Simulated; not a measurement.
**YbP (zincblende): response to moved atoms and strain**

How does YbP (zincblende) push back when it is distorted? Each run changes the relaxed cell in one way. The start comes from a prototype table, not from a measured structure.

Computed with an electronic-structure code (DFT PBEsol, scalar-relativistic, plane waves, PAW, unless a step's input says otherwise).

## 1. The system as given

It takes space group F-43m (No. 216, cubic). Conventional cell: a = 6.195 Å, b = 6.195 Å, c = 6.195 Å, α = 90.00°, β = 90.00°, γ = 90.00°. Around Yb (site symmetry -43m) lie 4 P at 2.68 Å. Around P (site symmetry -43m) lie 4 Yb at 2.68 Å.

Structure file:

```
CELL_PARAMETERS angstrom
0.00000 3.09727 3.09727
3.09727 0.00000 3.09727
3.09727 3.09727 0.00000
ATOMIC_POSITIONS crystal
Yb 0.00000 0.00000 0.00000
P 0.25000 0.25000 0.25000
```

This cell comes from an earlier session at PBEsol: 29.712 Å³/atom at -0.01 GPa, on a 10×10×10 mesh.

The changes: atom 2 (P) moved 0.2 Å along x; strain e5 = -0.02, atoms carried along.

## 2. Atom 2 (P) moved 0.2 Å along x

File input.yaml:

```yaml
crystal:
  lattice:
    - [0.0, 3.0972695723, 3.0972695723]
    - [3.0972695723, 0.0, 3.0972695723]
    - [3.0972695723, 3.0972695723, 0.0]
  atoms:
    - { symbol: Yb, position: [0.0, 0.0, 0.0], spin: 0.6 }
    - { symbol: P, position: [0.2177134981, 0.2822865019, 0.2822865019] }
basis:
  ecutwfc: 420
  ecutrho_ratio: 4
kpoints:
  mp_grid: { grid: [10, 10, 10] }
hamiltonian:
  xc: pbesol
scf:
  occupations: { method: gaussian, width: 0.05 }
  lower_state_search: "off"
output:
  forces: true
  stress: true
  eigenvalues: true
  populations: true
magnetization:
  spin_polarized: true
checkpoint:
  read: start.run
  write: ck
  compress: false
  write_wavefunctions: false
  write_every: 100000
```

start.run holds the converged state of the cell before the atoms were moved.

The log of the run:

```text
Warning: checkpoint.read: the run can stay near the saved state's solution: 1 site(s) moved relative to the saved geometry (max |Δs| = 3.229e-2 fractional); the SCF starts from the saved state under `checkpoint.density_extrapolation: transplant`, in force with no word given. A run without `checkpoint.read` takes nothing of the state. A lower free energy from it at the same positions (and U, V and field ramp, if any), with starting moments typed, shows a solution that this start missed, and an equal or higher one rules none out (checkpoint.read, Limitations, in the input reference)
Warning: RAYON_NUM_THREADS=4 ignored (pool sized by the plan → 4); use --threads N
Yb: projections on atomic orbitals take those of the free atom [Kr 4d10] 4f14 5s2 5p6 5d0 6s2, of charge +0.00 (hamiltonian.pseudopotentials.projection_atoms); the dataset's partial waves leave at most 1.5e-4 of an orbital's norm unspanned inside its sphere
Engine: dft, aarch64-unknown-linux-gnu
Pseudopotentials: kind: paw
Pseudopotential: Yb, paw, valence charge 24, recommended cutoff 420 eV (normal), Yb.paw
Pseudopotential: P, paw, valence charge 5, recommended cutoff 420 eV (normal), P.paw
Functional definition: PBEsol
  exchange = pbesol_x
  correlation = pbesol_c
Crystal: 2 atoms, lattice volume = 59.425 Å³
Basis set: ecut = 420 eV, 1211 PW (Γ), exchange–correlation on 60×60×60 points (8 copies of the dense FFT grid, shifted against one another)
Bands: 19, of which v1, the nominal top of the filled ones, is band 15 counted from 1 (14 counted from 0)
Symmetry: 4 space group operations
Space group: Imm2 (ITA 44), of the structure as read, at distance tolerance 3.9e-5 Å
Magnetic group: BNS 44.229 (UNI 327), of the structure as read, at distance tolerance 3.9e-5 Å
k-points: 171 of 1000 (time reversal used)
Non-local potential: Yb, projectors of the file, l = 0: 3, l = 1: 2, l = 2: 2, l = 3: 3
Non-local potential: P, projectors of the file, l = 0: 2, l = 1: 2, l = 2: 2
PAW form: soft (Blöchl's): semilocal exchange-correlation on the pseudo side does not see the compensation charge
PAW frozen core: Yb, regenerated for the run's functional, and the local potential with it (the file was generated under x = pbe(κ = 0.804, μ = 0.2195149727645171), c = pbe(β = 0.06672455060314922))
PAW frozen core: P, regenerated for the run's functional, and the local potential with it (the file was generated under x = pbe(κ = 0.804, μ = 0.2195149727645171), c = pbe(β = 0.06672455060314922))
PAW one-centre angular grid: Yb, 590 points (default); XC on 64 Gauss nodes
PAW one-centre angular grid: P, 110 points (default); XC on 64 Gauss nodes
Initial density: read from a saved state, or passed on in memory by an earlier SCF of this step, an earlier step, the calling program or the single point that the run made first, carried with its atoms to this geometry
Starting moments: Σ|m| = 0.6 μB on 1 of 2 sites; this step starts from the density that it was given
Initial wavefunctions: pseudopotential atomic-orbital guess
Functional: x = pbesol(κ = 0.804, μ = 0.12345679012345678), c = pbesol(β = 0.046)
iter 1 solved again at ethr=4.86e-4 eV; its pass at ethr=3.10e-3 eV (dr2=1.41e-1 eV) is discarded
SCF iter   1: F=—  HF=-14417.556466 eV  |F-HF|=—  |Δ(HF+E_count)|=         —  Δρ=6.02e-3 (↑5.97e-3 ↓6.02e-3)  dr2=1.43e-1  dr2_m=2.57e-3  M=0.994 μB ∫|m|=0.996 μB  β_m=0.30  ethr=4.86e-4  ⟨swp⟩=1.5  Hψ=41556  notcnv=0
preconditioner: auto → Kerker (q_TF=auto, 2.421 Å⁻¹)  [metal: Δε(μ)=0.002 eV  Ē_g=10.310 eV  σ=0.050 eV  W_gap=0.02  n_scr=14 (ndim 8)  ℏωp=25.0 eV  f_vac=0.060  D(μ)=4.51/eV (n_scr^D=58)]
spin=Collinear: Kerker preconditioning applied to the charge; magnetization (m = ρ↑ − ρ↓) channel mixes plain (no charge-response kernel on spin).
SCF iter   2: F=—  HF=-14417.537761 eV  |F-HF|=—  |Δ(HF+E_count)|=   1.87e-2  Δρ=4.64e-3 (↑4.64e-3 ↓4.26e-3)  dr2=8.78e-2  dr2_m=9.44e-4  M=0.995 μB ∫|m|=0.996 μB  β_m=0.65  ethr=4.86e-4  ⟨swp⟩=1.6  Hψ=7081  notcnv=0
SCF iter   3: F=—  HF=-14417.536591 eV  |F-HF|=—  |Δ(HF+E_count)|=   1.17e-3  Δρ=2.18e-2 (↑1.69e-3 ↓2.18e-2)  dr2=3.04e-1  dr2_m=5.73e-2  M=0.977 μB ∫|m|=0.978 μB  β_m=0.44  ethr=3.03e-4  ⟨swp⟩=3.1  Hψ=13458  notcnv=0  recentre
SCF iter   4: F=—  HF=-14417.511889 eV  |F-HF|=—  |Δ(HF+E_count)|=   2.47e-2  Δρ=4.98e-3 (↑1.05e-3 ↓4.98e-3)  dr2=1.80e-2  dr2_m=3.15e-3  M=0.999 μB ∫|m|=1.000 μB  β_m=0.36  ethr=3.03e-4  ⟨swp⟩=2.3  Hψ=13138  notcnv=0  defer=28
SCF iter   5: F=—  HF=-14417.510517 eV  |F-HF|=—  |Δ(HF+E_count)|=   1.37e-3  Δρ=1.92e-3 (↑6.79e-4 ↓1.92e-3)  dr2=3.24e-3  dr2_m=4.26e-4  M=0.998 μB ∫|m|=0.999 μB  β_m=0.68  ethr=6.22e-5  ⟨swp⟩=1.2  Hψ=6598  notcnv=0  defer=28
SCF iter   6: F=—  HF=-14417.510739 eV  |F-HF|=—  |Δ(HF+E_count)|=   2.21e-4  Δρ=1.99e-3 (↑2.23e-4 ↓1.99e-3)  dr2=2.70e-3  dr2_m=4.93e-4  M=0.998 μB ∫|m|=0.999 μB  β_m=0.59  ethr=1.12e-5  ⟨swp⟩=1.4  Hψ=7445  notcnv=0  defer=28
SCF iter   7: F=—  HF=-14417.510578 eV  |F-HF|=—  |Δ(HF+E_count)|=   1.61e-4  Δρ=8.08e-4 (↑1.44e-4 ↓8.08e-4)  dr2=4.17e-4  dr2_m=7.49e-5  M=0.997 μB ∫|m|=0.998 μB  β_m=0.80  ethr=9.30e-6  ⟨swp⟩=1.4  Hψ=7296  notcnv=0  defer=28
SCF iter   8: F=—  HF=-14417.510594 eV  |F-HF|=—  |Δ(HF+E_count)|=   1.66e-5  Δρ=2.96e-4 (↑6.08e-5 ↓2.96e-4)  dr2=6.09e-5  dr2_m=9.33e-6  M=0.997 μB ∫|m|=0.998 μB  β_m=0.66  ethr=1.44e-6  ⟨swp⟩=1.2  Hψ=7173  notcnv=0  defer=28
SCF iter   9: F=—  HF=-14417.510591 eV  |F-HF|=—  |Δ(HF+E_count)|=   2.58e-6  Δρ=1.29e-4 (↑3.44e-5 ↓1.29e-4)  dr2=9.00e-6  dr2_m=2.55e-6  M=0.997 μB ∫|m|=0.998 μB  β_m=0.69  ethr=2.10e-7  ⟨swp⟩=1.8  Hψ=9210  notcnv=0  defer=28
SCF iter  10: F=—  HF=-14417.510592 eV  |F-HF|=—  |Δ(HF+E_count)|=   9.16e-7  Δρ=1.70e-4 (↑1.67e-5 ↓1.70e-4)  dr2=1.74e-5  dr2_m=3.56e-6  M=0.997 μB ∫|m|=0.998 μB  β_m=0.62  ethr=3.10e-8  ⟨swp⟩=2.2  Hψ=11202  notcnv=0  defer=28
SCF iter  11: F=—  HF=-14417.510592 eV  |F-HF|=—  |Δ(HF+E_count)|=   9.03e-7  Δρ=5.41e-5 (↑1.02e-5 ↓5.41e-5)  dr2=1.90e-6  dr2_m=3.53e-7  M=0.997 μB ∫|m|=0.998 μB  β_m=0.81  ethr=3.10e-8  ⟨swp⟩=1.0  Hψ=6470  notcnv=0  defer=28
SCF iter  12: F=—  HF=-14417.510592 eV  |F-HF|=—  |Δ(HF+E_count)|=   1.25e-7  Δρ=8.73e-6 (↑3.11e-6 ↓8.73e-6)  dr2=5.60e-8  dr2_m=1.14e-8  M=0.997 μB ∫|m|=0.998 μB  β_m=0.72  ethr=3.45e-10  ⟨swp⟩=5.4  Hψ=33731  notcnv=0
iter 13 did not close the SCF: its close was put off for a magnetic moment that had not settled (scf_convergence_deferred on its scf_iter line)
SCF iter  13: F=-14417.510592 eV  HF=-14417.510592 eV  |F-HF|=3.12e-8  |Δ(HF+E_count)|=   7.13e-9  Δρ=7.18e-6 (↑1.80e-6 ↓7.18e-6)  dr2=3.92e-8  dr2_m=5.67e-9  M=0.997 μB ∫|m|=0.998 μB  β_m=0.86  ethr=1.93e-10  ⟨swp⟩=4.5  Hψ=23814  notcnv=0
SCF iter  14: F=-14417.510592 eV  HF=-14417.510592 eV  |F-HF|=2.46e-10  |Δ(HF+E_count)|=   2.62e-9  Δρ=1.10e-6 (↑6.44e-7 ↓1.10e-6)  dr2=1.80e-9  dr2_m=1.59e-10  M=0.997 μB ∫|m|=0.998 μB  ethr=1.35e-10  ⟨swp⟩=3.0  Hψ=24111  notcnv=0
SCF 1 converged in 14 iterations: F = -14417.510592 eV  dr2 = 1.80e-9
SCF converged after 14 iterations
Magnetization: 0.9968 μB (14.9984 up, 14.0016 down)
Absolute magnetization: 0.9986 μB (∫|ρ↑−ρ↓|, with the PAW one-centre terms)
Spin contamination: 0.0009 ħ² per cell (⟨S²⟩ above its minimum at these occupations)
Per-site moments (μB) at R_I (Å): [(0.5383518951292958, 1.0609637276076251), (0.24475953765725866, 1.0609637276076251)]
Free energy (F): -14417.510592 eV
Harris-Foulkes:  -14417.510592 eV  (|F-HF|=2.46e-10)
Internal energy: -14417.504938 eV  (E = F + TS)
E sigma→0 (E₀):  -14417.507765 eV
Entropy (-TS):   -0.005654 eV (-2.827 meV/atom)
Fermi energy:    6.811162 eV
--- Per-component energies (eV) ---
  E_band       = -74.927798
  E_kinetic    = 432.695390
  E_local      = -7046.151189  (includes V_loc(G=0)·N_el)
  E_nonlocal   = 568.251893
  E_hartree    = 3055.672432
  E_xc         = -226.415171
  E_vxc        = -267.772786  (∫ρ·V_xc dr)
  E_paw        = -7778.760731  (= ΣΔE_a)
  E_vpaw       = 126.705698  (= ΣTr[D̂ρ^β])
  E_aug_tail   = 0.000005  (compensation charges beyond the density's cutoff)
  E_ewald      = -3423.972859
  E_core_change = 1.175290  (= ΣΔE_core)
  E_smearing   = -0.005654  (= −TS)
  E_closure    = -0.000000  (closes the sum)
  Σ components = -14417.510592   (vs F -14417.510592, Δ=0.00e0)
--- Forces (eV/Å), atoms counted from 1 ---
  atom   1  Yb     1.08980397    -0.00000000     0.00000000
  atom   2  P     -1.08979847     0.00000000    -0.00000000
  max |Σ_I F_I| component: 5.50e-6 eV/Å
--- Stress (GPa, compression-positive) ---
       -0.267956       0.000000      -0.000000
        0.000000       1.200909      -4.774673
       -0.000000      -4.774673       1.200909
  P = ⅓ Tr σ = 0.7113 GPa (7.113 kbar)
--- Band table (eV; the first three rows and the last of 342) ---
  k-point 0 ↑: bands = ["-44.4179", "-16.6195", "-16.5565", "-16.5421", "-2.4828", "5.5788", "5.6252", "5.7262", "6.0261", "6.0833", "6.1050", "6.1391", "6.3046", "6.3219", "6.4179", "9.5570", "10.9278", "11.0302", "13.5048"]
  k-point 1 ↑: bands = ["-44.4178", "-16.6263", "-16.5596", "-16.5432", "-2.4068", "5.4319", "5.6366", "5.7342", "6.0308", "6.0828", "6.1119", "6.1371", "6.2541", "6.3427", "6.4366", "9.9058", "10.8072", "10.9179", "13.8154"]
  k-point 2 ↑: bands = ["-44.4174", "-16.6452", "-16.5663", "-16.5459", "-2.2021", "5.0680", "5.6872", "5.7539", "6.0439", "6.0831", "6.1247", "6.1334", "6.1932", "6.4165", "6.4729", "10.4922", "10.6674", "10.8697", "13.2799"]
  k-point 170 ↓: bands = ["-44.1861", "-16.4919", "-16.4336", "-16.4114", "-1.0906", "5.1388", "5.4721", "6.2071", "6.4779", "6.4867", "6.5259", "6.5296", "6.5560", "6.6713", "6.9780", "9.0525", "10.6780", "12.0112", "12.8502"]
--- Löwdin populations: 2 sites ---
  site symbol       q [e]    m [muB]
     0     Yb     23.7792     0.5383
     1      P      5.1677     0.4510
  spilling = 0.001830 (of n_electrons = 29.000000)
```

Wall time 27 s (4 threads of an Arm CPU, shared host); peak memory 0.65 GiB.

In short: volume 29.712 Å³/atom, pressure 0.71 GPa, metallic, moments in the atoms' spheres Yb 0.54; P 0.24 μB.

Forces on the atoms, as numbers:

| atom | x (eV/Å) | y (eV/Å) | z (eV/Å) |
| --- | --- | --- | --- |
| Yb1 | 1.090 | 0.000 | 0.000 |
| P2 | -1.090 | 0.000 | 0.000 |

## 3. Strain e5 = -0.02, atoms carried along

File input.yaml:

```yaml
crystal:
  lattice:
    - [-0.0309726957, 3.0972695723, 3.0972695723]
    - [3.0662968766, 0.0, 3.0662968766]
    - [3.0972695723, 3.0972695723, -0.0309726957]
  atoms:
    - { symbol: Yb, position: [0.0, 0.0, 0.0], spin: 0.6 }
    - { symbol: P, position: [0.25, 0.25, 0.25] }
basis:
  ecutwfc: 420
  ecutrho_ratio: 4
kpoints:
  mp_grid: { grid: [10, 10, 10] }
hamiltonian:
  xc: pbesol
scf:
  occupations: { method: gaussian, width: 0.05 }
output:
  forces: true
  stress: true
  eigenvalues: true
  populations: true
magnetization:
  spin_polarized: true
```

The log of the run:

```text
Warning: RAYON_NUM_THREADS=4 ignored (pool sized by the plan → 4); use --threads N
Yb: projections on atomic orbitals take those of the free atom [Kr 4d10] 4f14 5s2 5p6 5d0 6s2, of charge +0.00 (hamiltonian.pseudopotentials.projection_atoms); the dataset's partial waves leave at most 1.5e-4 of an orbital's norm unspanned inside its sphere
[... 7 set-up lines as earlier in the session ...]
Crystal: 2 atoms, lattice volume = 59.419 Å³
Basis set: ecut = 420 eV, 1179 PW (Γ), exchange–correlation on 60×60×60 points (8 copies of the dense FFT grid, shifted against one another)
Bands: 19, of which v1, the nominal top of the filled ones, is band 15 counted from 1 (14 counted from 0)
[... 2 set-up lines as earlier in the session ...]
Magnetic group: BNS 44.229 (UNI 327), of the structure as read, at distance tolerance 3.9e-5 Å
k-points: 171 of 1000 (time reversal used)
[... 7 set-up lines as earlier in the session ...]
Initial density: superposition of atomic densities (chi_scale 0.1, normalization cell)
Starting moments: Σ|m| = 0.6 μB on 1 of 2 sites
[... 2 set-up lines as earlier in the session ...]
SCF iter   1: F=—  HF=-14418.067385 eV  |F-HF|=—  |Δ(HF+E_count)|=         —  Δρ=2.63e-2 (↑2.54e-2 ↓2.63e-2)  dr2=2.52e0  dr2_m=4.00e-2  M=0.951 μB ∫|m|=0.951 μB  β_m=0.30  ethr=3.10e-3  ⟨swp⟩=5.1  Hψ=32614  notcnv=0
Mixer restart at iter 1: flushing history
preconditioner: auto → Kerker (q_TF=auto, 2.421 Å⁻¹)  [metal: Δε(μ)=0.000 eV  Ē_g=10.698 eV  σ=0.050 eV  W_gap=0.01  n_scr=14 (ndim 8)  ℏωp=25.0 eV  f_vac=0.000  D(μ)=7.73/eV (n_scr^D=112)]
spin=Collinear: Kerker preconditioning applied to the charge; magnetization (m = ρ↑ − ρ↓) channel mixes plain (no charge-response kernel on spin).
SCF iter   2: F=—  HF=-14417.903604 eV  |F-HF|=—  |Δ(HF+E_count)|=   1.64e-1  Δρ=1.81e-2 (↑1.81e-2 ↓1.40e-2)  dr2=1.17e0  dr2_m=2.04e-2  M=0.981 μB ∫|m|=0.981 μB  β_m=0.45  ethr=3.10e-3  ⟨swp⟩=2.9  Hψ=14042  notcnv=0
SCF iter   3: F=—  HF=-14417.709769 eV  |F-HF|=—  |Δ(HF+E_count)|=   1.94e-1  Δρ=1.38e-2 (↑1.03e-2 ↓1.38e-2)  dr2=4.84e-1  dr2_m=7.97e-3  M=1.000 μB ∫|m|=1.000 μB  β_m=0.42  ethr=3.10e-3  ⟨swp⟩=2.7  Hψ=13556  notcnv=0
SCF iter   4: F=—  HF=-14417.608263 eV  |F-HF|=—  |Δ(HF+E_count)|=   1.02e-1  Δρ=3.47e-3 (↑3.37e-3 ↓3.47e-3)  dr2=2.75e-2  dr2_m=2.64e-4  M=1.000 μB ∫|m|=1.002 μB  β_m=0.71  ethr=1.67e-3  ⟨swp⟩=3.2  Hψ=13243  notcnv=0
SCF iter   5: F=—  HF=-14417.615752 eV  |F-HF|=—  |Δ(HF+E_count)|=         —  Δρ=1.87e-3 (↑1.87e-3 ↓1.75e-3)  dr2=1.07e-2  dr2_m=7.44e-5  M=1.000 μB ∫|m|=1.002 μB  β_m=0.71  ethr=9.47e-5  ⟨swp⟩=2.2  Hψ=15487  notcnv=0  defer=3
Mixer restart at iter 5: flushing history
SCF iter   6: F=—  HF=-14417.617520 eV  |F-HF|=—  |Δ(HF+E_count)|=   1.77e-3  Δρ=8.35e-4 (↑8.35e-4 ↓7.78e-4)  dr2=3.57e-3  dr2_m=1.88e-5  M=1.000 μB ∫|m|=1.002 μB  β_m=0.85  ethr=3.69e-5  ⟨swp⟩=2.2  Hψ=10461  notcnv=0  defer=4
SCF iter   7: F=—  HF=-14417.618429 eV  |F-HF|=—  |Δ(HF+E_count)|=   9.09e-4  Δρ=1.98e-3 (↑9.93e-4 ↓1.98e-3)  dr2=5.73e-3  dr2_m=1.66e-4  M=1.000 μB ∫|m|=1.002 μB  β_m=0.29  ethr=1.23e-5  ⟨swp⟩=3.1  Hψ=15704  notcnv=0  defer=4  recentre
SCF iter   8: F=—  HF=-14417.617000 eV  |F-HF|=—  |Δ(HF+E_count)|=   1.43e-3  Δρ=6.43e-4 (↑5.58e-4 ↓6.43e-4)  dr2=1.83e-3  dr2_m=2.20e-5  M=1.000 μB ∫|m|=1.002 μB  β_m=0.75  ethr=1.23e-5  ⟨swp⟩=2.9  Hψ=16542  notcnv=0  defer=4
SCF iter   9: F=—  HF=-14417.617363 eV  |F-HF|=—  |Δ(HF+E_count)|=   3.63e-4  Δρ=1.59e-4 (↑1.59e-4 ↓1.46e-4)  dr2=1.13e-4  dr2_m=2.71e-7  M=1.000 μB ∫|m|=1.002 μB  β_m=0.78  ethr=6.30e-6  ⟨swp⟩=2.6  Hψ=11719  notcnv=0  defer=5
SCF iter  10: F=—  HF=-14417.617391 eV  |F-HF|=—  |Δ(HF+E_count)|=   2.80e-5  Δρ=1.03e-4 (↑4.00e-5 ↓1.03e-4)  dr2=9.04e-6  dr2_m=1.07e-6  M=1.000 μB ∫|m|=1.002 μB  β_m=0.89  ethr=3.91e-7  ⟨swp⟩=2.0  Hψ=11246  notcnv=0  defer=5
SCF iter  11: F=—  HF=-14417.617394 eV  |F-HF|=—  |Δ(HF+E_count)|=   2.49e-6  Δρ=5.98e-5 (↑1.65e-5 ↓5.98e-5)  dr2=2.79e-6  dr2_m=3.32e-7  M=1.000 μB ∫|m|=1.002 μB  β_m=0.95  ethr=3.12e-8  ⟨swp⟩=2.0  Hψ=11479  notcnv=0  defer=5
SCF iter  12: F=—  HF=-14417.617396 eV  |F-HF|=—  |Δ(HF+E_count)|=   2.34e-6  Δρ=3.32e-5 (↑1.14e-5 ↓3.32e-5)  dr2=1.12e-6  dr2_m=7.22e-8  M=1.000 μB ∫|m|=1.002 μB  β_m=0.97  ethr=9.63e-9  ⟨swp⟩=2.3  Hψ=11468  notcnv=0  defer=5
SCF iter  13: F=—  HF=-14417.617396 eV  |F-HF|=—  |Δ(HF+E_count)|=   3.76e-7  Δρ=1.01e-5 (↑4.63e-6 ↓1.01e-5)  dr2=1.56e-7  dr2_m=6.47e-9  M=1.000 μB ∫|m|=1.002 μB  β_m=0.99  ethr=3.85e-9  ⟨swp⟩=2.0  Hψ=11369  notcnv=0  defer=5
SCF iter  14: F=—  HF=-14417.617396 eV  |F-HF|=—  |Δ(HF+E_count)|=   4.05e-8  Δρ=4.14e-6 (↑6.97e-7 ↓4.14e-6)  dr2=8.40e-9  dr2_m=2.49e-9  M=1.000 μB ∫|m|=1.002 μB  β_m=0.99  ethr=5.38e-10  ⟨swp⟩=2.0  Hψ=11486  notcnv=0  defer=5
SCF iter  15: F=—  HF=-14417.617396 eV  |F-HF|=—  |Δ(HF+E_count)|=   2.04e-8  Δρ=1.13e-6 (↑5.31e-7 ↓1.13e-6)  dr2=1.79e-9  dr2_m=1.78e-10  M=1.000 μB ∫|m|=1.002 μB  β_m=1.00  ethr=2.90e-11  ⟨swp⟩=3.4  Hψ=16012  notcnv=0  defer=5
SCF iter  16: F=-14417.617396 eV  HF=-14417.617396 eV  |F-HF|=4.81e-9  |Δ(HF+E_count)|=   2.72e-9  Δρ=2.88e-6 (↑2.24e-7 ↓2.88e-6)  dr2=5.00e-9  dr2_m=1.04e-9  M=1.000 μB ∫|m|=1.002 μB  ethr=6.18e-12  ⟨swp⟩=2.9  Hψ=29008  notcnv=0
SCF 1 converged in 16 iterations: F = -14417.617396 eV  dr2 = 5.00e-9
the search or the solves at the SCF's close seem to have found levels that the self-consistency loop had missed (the run counts 1). By its estimate they hold under 1e-12 electrons; where the run keeps them, the occupations were computed again with them
SCF converged after 16 iterations
Magnetization: 0.9999 μB (15.0000 up, 14.0000 down)
Absolute magnetization: 1.0021 μB (∫|ρ↑−ρ↓|, with the PAW one-centre terms)
Spin contamination: 0.0009 ħ² per cell (⟨S²⟩ above its minimum at these occupations)
Per-site moments (μB) at R_I (Å): [(0.5462561999874176, 1.0990905919641643), (0.26316621451074773, 1.0990905919641643)]
Free energy (F): -14417.617396 eV
Harris-Foulkes:  -14417.617396 eV  (|F-HF|=4.81e-9)
Internal energy: -14417.611647 eV  (E = F + TS)
E sigma→0 (E₀):  -14417.614522 eV
Entropy (-TS):   -0.005749 eV (-2.875 meV/atom)
Fermi energy:    6.795811 eV
--- Per-component energies (eV) ---
  E_band       = -75.138033
  E_kinetic    = 432.262174
  E_local      = -7041.002380  (includes V_loc(G=0)·N_el)
  E_nonlocal   = 568.090803
  E_hartree    = 3053.111731
  E_xc         = -226.314830
  E_vxc        = -267.644075  (∫ρ·V_xc dr)
  E_paw        = -7778.633705  (= ΣΔE_a)
  E_vpaw       = 126.939172  (= ΣTr[D̂ρ^β])
  E_aug_tail   = 0.000005  (compensation charges beyond the density's cutoff)
  E_ewald      = -3426.300736
  E_core_change = 1.175290  (= ΣΔE_core)
  E_smearing   = -0.005749  (= −TS)
  E_closure    = 0.000000  (closes the sum)
  Σ components = -14417.617396   (vs F -14417.617396, Δ=0.00e0)
--- Forces (eV/Å), atoms counted from 1 ---
  atom   1  Yb    -0.00000000    -0.17374650     0.00000000
  atom   2  P      0.00000000     0.17374411    -0.00000000
  max |Σ_I F_I| component: 2.40e-6 eV/Å
--- Stress (GPa, compression-positive) ---
        0.009945       0.000000       0.689493
        0.000000       0.024093      -0.000000
        0.689493      -0.000000       0.009945
  P = ⅓ Tr σ = 0.0147 GPa (0.147 kbar)
--- Band table (eV; the first three rows and the last of 342) ---
  k-point 0 ↑: bands = ["-44.4294", "-16.5823", "-16.5748", "-16.5663", "-2.4747", "5.6230", "5.6318", "5.6420", "6.0561", "6.0661", "6.0760", "6.1041", "6.3189", "6.3266", "6.3348", "9.6095", "10.9656", "10.9690", "14.2011"]
  k-point 1 ↑: bands = ["-44.4293", "-16.5834", "-16.5796", "-16.5702", "-2.4068", "5.4723", "5.6443", "5.6564", "6.0562", "6.0655", "6.0752", "6.1101", "6.2545", "6.3408", "6.3520", "9.9913", "10.8700", "10.8841", "13.9619"]
  k-point 2 ↑: bands = ["-44.4290", "-16.5980", "-16.5863", "-16.5745", "-2.2246", "5.1106", "5.6815", "5.6915", "6.0570", "6.0651", "6.0749", "6.1240", "6.1750", "6.3797", "6.3916", "10.7187", "10.7719", "10.8241", "13.3539"]
  k-point 170 ↓: bands = ["-44.1956", "-16.4828", "-16.4328", "-16.4244", "-1.0774", "4.4252", "6.2640", "6.2736", "6.4761", "6.4832", "6.4941", "6.5078", "6.5130", "7.0359", "7.0992", "8.6274", "10.4199", "12.4464", "12.4900"]
--- Löwdin populations: 2 sites ---
  site symbol       q [e]    m [muB]
     0     Yb     23.7688     0.5399
     1      P      5.1782     0.4522
  spilling = 0.001825 (of n_electrons = 29.000000)
```

Run time: 37 s. Hardware: 4 threads of an Arm CPU, shared host; peak memory 0.69 GiB.

Result: volume 29.709 Å³/atom, pressure 0.01 GPa, a metal on this mesh, moments in the atoms' spheres Yb 0.55; P 0.26 μB.

Forces on the atoms, as numbers:

| atom | x (eV/Å) | y (eV/Å) | z (eV/Å) |
| --- | --- | --- | --- |
| Yb1 | 0.000 | -0.174 | 0.000 |
| P2 | 0.000 | 0.174 | 0.000 |

## 4. Results

| change | change of free energy (meV/atom) | largest force (eV/Å) | largest change of stress (GPa) |
| --- | --- | --- | --- |
| atom 2 (P) moved 0.2 Å along x | 54.68 | 1.090 | 4.77 |
| strain e5 = -0.02, atoms carried along | 1.28 | 0.174 | 0.69 |

Moving atom 2 by 0.20 Å meets a restoring force of 1.090 eV/Å along the move, a force constant of about 5.4 eV/Å². The strain e5 = -0.02 changes that stress component by +0.69 GPa (compression positive), a ratio of 34 GPa; that is a secant over a finite strain with the atoms carried along, not the elastic constant. Not one of these changes lowers the energy. Without a U the 4f levels lie nearer the Fermi level than in photoemission. Spin–orbit coupling, which splits the 4f levels, is left out.
